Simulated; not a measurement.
# One shape, several levels: SiF3 (trifluorosilyl)

We compute a comparison of 6 runs (U-wB97M-V/STO-3G, U-wB97X/STO-3G, UB2PLYP/STO-3G, UPBE0/STO-3G, USVWN5/STO-3G, UMP2/STO-3G) of SiF3 (trifluorosilyl). 

Program for the calculation: unnamed code.

45 further runs of the same task are left out: 7 that didn't finish, 38 set aside as unsound or not needed.

### Step 1. The structure to begin with

SiF3 has 4 atoms, charge 0, and is taken as a doublet. As SMILES, `F[Si](F)F`. The Si2–F1 distance was set to 2.385 Å, away from the relaxed value. At this shape a bond of the SMILES string is far longer than usual.

Bond lengths: Si2–F3 1.590 Å, Si2–F4 1.590 Å. Angles: F3–Si2–F4 104.5°. A long bond or contact: F1–Si2 2.385 Å.

### Step 2. A single-point energy at U-wB97M-V/STO-3G (run 1)

Contents of molecule.yaml:

```yaml
crystal:
  periodic: [false, false, false]
  atoms:
    - {symbol: F, position_ang: [1.344470, -0.885505, 1.544127]}
    - {symbol: Si, position_ang: [-0.325240, 0.244050, 0.268860]}
    - {symbol: F, position_ang: [-0.962750, -0.889100, -0.646850]}
    - {symbol: F, position_ang: [0.500100, 1.154030, -0.741040]}
basis:
  gaussian:
    orbitals: STO-3G
accuracy: high
magnetization:
  spin_polarized: true
  initial_magnetization: 1
hamiltonian:
  xc: {name: wB97M-V}
```

Started as:

```sh
dft run molecule.yaml --threads 1 --pin off --max-ram 2610MiB --events-out events.jsonl --progress --plain --runs-dir runs
```

Output:

```text
Warning: RAYON_NUM_THREADS=1 ignored (pool sized by the plan → 1); use --threads N
Functional definition: wB97M-V
  name "wB97M-V"
  parameter omega = 0.3/bohr
  parameter cx = 0.15
  parameter cx01 = 1.007
  parameter cx10 = 0.259
  parameter css00 = 0.443
  parameter css04 = -1.437
  parameter css10 = -4.535
  parameter css20 = -3.390
  parameter css43 = 4.278
  parameter cos00 = 1.000
  parameter cos10 = 1.358
  parameter cos20 = 2.924
  parameter cos21 = -8.812
  parameter cos60 = -1.390
  parameter cos61 = 9.142
  parameter b = 6.0
  parameter c = 0.01
  gx(w, u) = 1 - cx + cx01*u + cx10*w
  gss(w, u) = css00 + css04*u^4 + css10*w + css20*w^2 + css43*w^4*u^3
  gos(w, u) = cos00 + cos10*w + (cos20 + cos21*u)*w^2 + (cos60 + cos61*u)*w^6
  exchange = spin_sum(e_x_unif_sr(omega)*gx(b97_w, b97_u_x)) + cx*exact_x_sr(omega) + exact_x_lr(omega)
  correlation = spin_sum(e_c_pw_mod_same_spin*gss(b97_w, b97_u_same))
      + integral(e_c_pw_mod_opposite_spin*gos(b97_w_opposite, b97_u_opposite)) + vv10(b, c)
438 factors; integrals over basis functions are off by at most 2.7e-8 eV
156 factors; integrals over basis functions are off by at most 1.3e-9 eV
mean field evaluation 1: about -15808.4864 eV, gradient 2.2e1 eV
mean field evaluation 2: about -15773.6964 eV, gradient 6.7e1 eV
mean field evaluation 4: about -15816.3322 eV, gradient 5.0e0 eV
mean field evaluation 8: about -15817.0014 eV, gradient 1.2e-1 eV
mean field evaluation 16: about -15817.0046 eV, gradient 1.1e-3 eV
mean field evaluation 32: about -15817.0046 eV, gradient 1.7e-6 eV
mean field -15817.00460641 eV, -581.2641981349 hartree, gradient 6.4e-8 eV, S^2 0.776176; 4 other end points of the search recorded, 0 dependent functions left out
reference -15817.00460799 eV, -581.2641981930 hartree; 21, 20 occupied and 3, 4 virtual orbitals, 438 factors
Total energy: -15817.00460799 eV, -581.2641981930 hartree
```

Wall time 13 s (1 thread of AMD EPYC 9R45 (Zen 5), shared host); peak memory 0.55 GiB.

### Step 3. A single-point energy at U-wB97X/STO-3G (run 2)

Contents of input.yaml:

```yaml
crystal:
  periodic: [false, false, false]
  atoms:
    - {symbol: F, position_ang: [1.344470, -0.885505, 1.544127]}
    - {symbol: Si, position_ang: [-0.325240, 0.244050, 0.268860]}
    - {symbol: F, position_ang: [-0.962750, -0.889100, -0.646850]}
    - {symbol: F, position_ang: [0.500100, 1.154030, -0.741040]}
basis:
  gaussian:
    orbitals: STO-3G
magnetization:
  spin_polarized: true
  initial_magnetization: 1
hamiltonian:
  xc: {name: wB97X}
accuracy: high
```

Started as:

```sh
dft run input.yaml --threads 1 --pin off --max-ram 2610MiB --events-out events.jsonl --progress --plain --runs-dir runs
```

Output, cut to the lines that bear on the results:

```text
Warning: RAYON_NUM_THREADS=1 ignored (pool sized by the plan → 1); use --threads N
Functional definition: wB97X
  name "wB97X"
[...]
      + exact_x_lr(omega)
[...]
      + integral(e_c_pw_opposite_spin*poly(b97_u_opposite, 1, cos1, cos2, cos3, cos4))
438 factors; integrals over basis functions are off by at most 2.7e-8 eV
156 factors; integrals over basis functions are off by at most 1.3e-9 eV
[...]
mean field -15814.58612080 eV, -581.1753204280 hartree, gradient 7.2e-8 eV, S^2 0.789280; 4 other end points of the search recorded, 0 dependent functions left out
reference -15814.58611975 eV, -581.1753203893 hartree; 21, 20 occupied and 3, 4 virtual orbitals, 438 factors
Total energy: -15814.58611975 eV, -581.1753203893 hartree
```

Run time: 5.7 s. Hardware: 1 thread of AMD EPYC 9R45 (Zen 5), shared host; peak memory 0.45 GiB.

### Step 4. A single-point energy at UB2PLYP/STO-3G (run 3)

Contents of job.yaml:

```yaml
crystal:
  periodic: [false, false, false]
  atoms:
    - {symbol: F, position_ang: [1.344470, -0.885505, 1.544127]}
    - {symbol: Si, position_ang: [-0.325240, 0.244050, 0.268860]}
    - {symbol: F, position_ang: [-0.962750, -0.889100, -0.646850]}
    - {symbol: F, position_ang: [0.500100, 1.154030, -0.741040]}
basis:
  gaussian:
    orbitals: STO-3G
magnetization:
  spin_polarized: true
  initial_magnetization: 1
hamiltonian:
  xc: {name: B2PLYP}
correlation:
  frozen_orbitals: {F: 1, Si: 5}
accuracy: high
```

Started as:

```sh
dft run job.yaml --threads 1 --pin off --max-ram 2610MiB --events-out events.jsonl --progress --plain --runs-dir runs
```

Output, cut to the lines that bear on the results:

```text
Warning: RAYON_NUM_THREADS=1 ignored (pool sized by the plan → 1); use --threads N
Functional definition: B2PLYP
  name "B2PLYP"
[...]
438 factors; integrals over basis functions are off by at most 2.7e-8 eV
[...]
mean field -15802.64235610 eV, -580.7363951710 hartree, gradient 8.5e-8 eV, S^2 0.796551; 4 other end points of the search recorded, 0 dependent functions left out
8 core orbitals not correlated: weight in the atoms' cores, before any rotation towards them, 1.000 or more for the frozen orbitals, at most 0.000 for the correlated occupied ones
reference -15802.64236917 eV, -580.7363956514 hartree; 13, 12 occupied and 3, 4 virtual orbitals, 438 factors
second order -3.12348213 eV of doubles, -0.00000000 eV of singles
Total energy: -15803.48570935 eV, -580.7673878312 hartree
```

Wall time 1.3 s (1 thread of AMD EPYC 9R45 (Zen 5), shared host).

Runs 4 to 5 aren't shown in full; the table further down has their settings and results.

### Step 5. A single-point energy at UMP2/STO-3G (run 6)

Edit input.yaml of step 3 so:

```diff
@@ -13,4 +13,5 @@
   initial_magnetization: 1
-hamiltonian:
-  xc: {name: wB97X}
+correlation:
+  method: mp2
+  frozen_orbitals: {F: 1, Si: 5}
 accuracy: high
```

Started as:

```sh
dft run input.yaml --threads 1 --pin off --max-ram 2610MiB --events-out events.jsonl --progress --plain --runs-dir runs
```

Output, cut to the lines that bear on the results:

```text
Warning: RAYON_NUM_THREADS=1 ignored (pool sized by the plan → 1); use --threads N
Functional definition: HF
  name "HF"
[...]
438 factors; integrals over basis functions are off by at most 2.7e-8 eV
[...]
mean field -15773.52375824 eV, -579.6663064370 hartree, gradient 9.7e-8 eV, S^2 0.815008; 8 other end points of the search recorded, 0 dependent functions left out
8 core orbitals not correlated: weight in the atoms' cores, before any rotation towards them, 1.000 or more for the frozen orbitals, at most 0.000 for the correlated occupied ones
reference -15773.52375824 eV, -579.6663064370 hartree; 13, 12 occupied and 3, 4 virtual orbitals, 438 factors
second order -1.82710811 eV of doubles, -0.00000000 eV of singles
Total energy: -15775.35086635 eV, -579.7334514217 hartree
```

It took 0.4 s on 1 thread of AMD EPYC 9R45 (Zen 5), shared host.

### Step 6. Overview of the runs

```
run             level  frozen core orbitals  energy (Eh)   ⟨S²⟩  wall time
  1  U-wB97M-V/STO-3G                     –  -581.264198  0.776       13 s
  2    U-wB97X/STO-3G                     –  -581.175320  0.789      5.7 s
  3    UB2PLYP/STO-3G                     8  -580.767388  0.797      1.3 s
  4      UPBE0/STO-3G                     –  -580.869494  0.780        1 s
  5     USVWN5/STO-3G                     –  -578.089753  0.754     0.58 s
  6       UMP2/STO-3G                     8  -579.733451  0.815      0.4 s
```

### Step 7. Summary of results

| quantity | value |
| --- | --- |
| run 6: total energy | -579.73345 Eh |
| run 6: correlation energy (8 core orbitals frozen) | -67.1 mEh |
| run 6: ⟨S²⟩ of the reference determinant | 0.815 |

Totals of different functionals can't be ranked against each other. In runs 1, 2, 3, 4, 5, 6 the basis is minimal, so the values are rough. All runs together took 22 s, the longest 13 s.
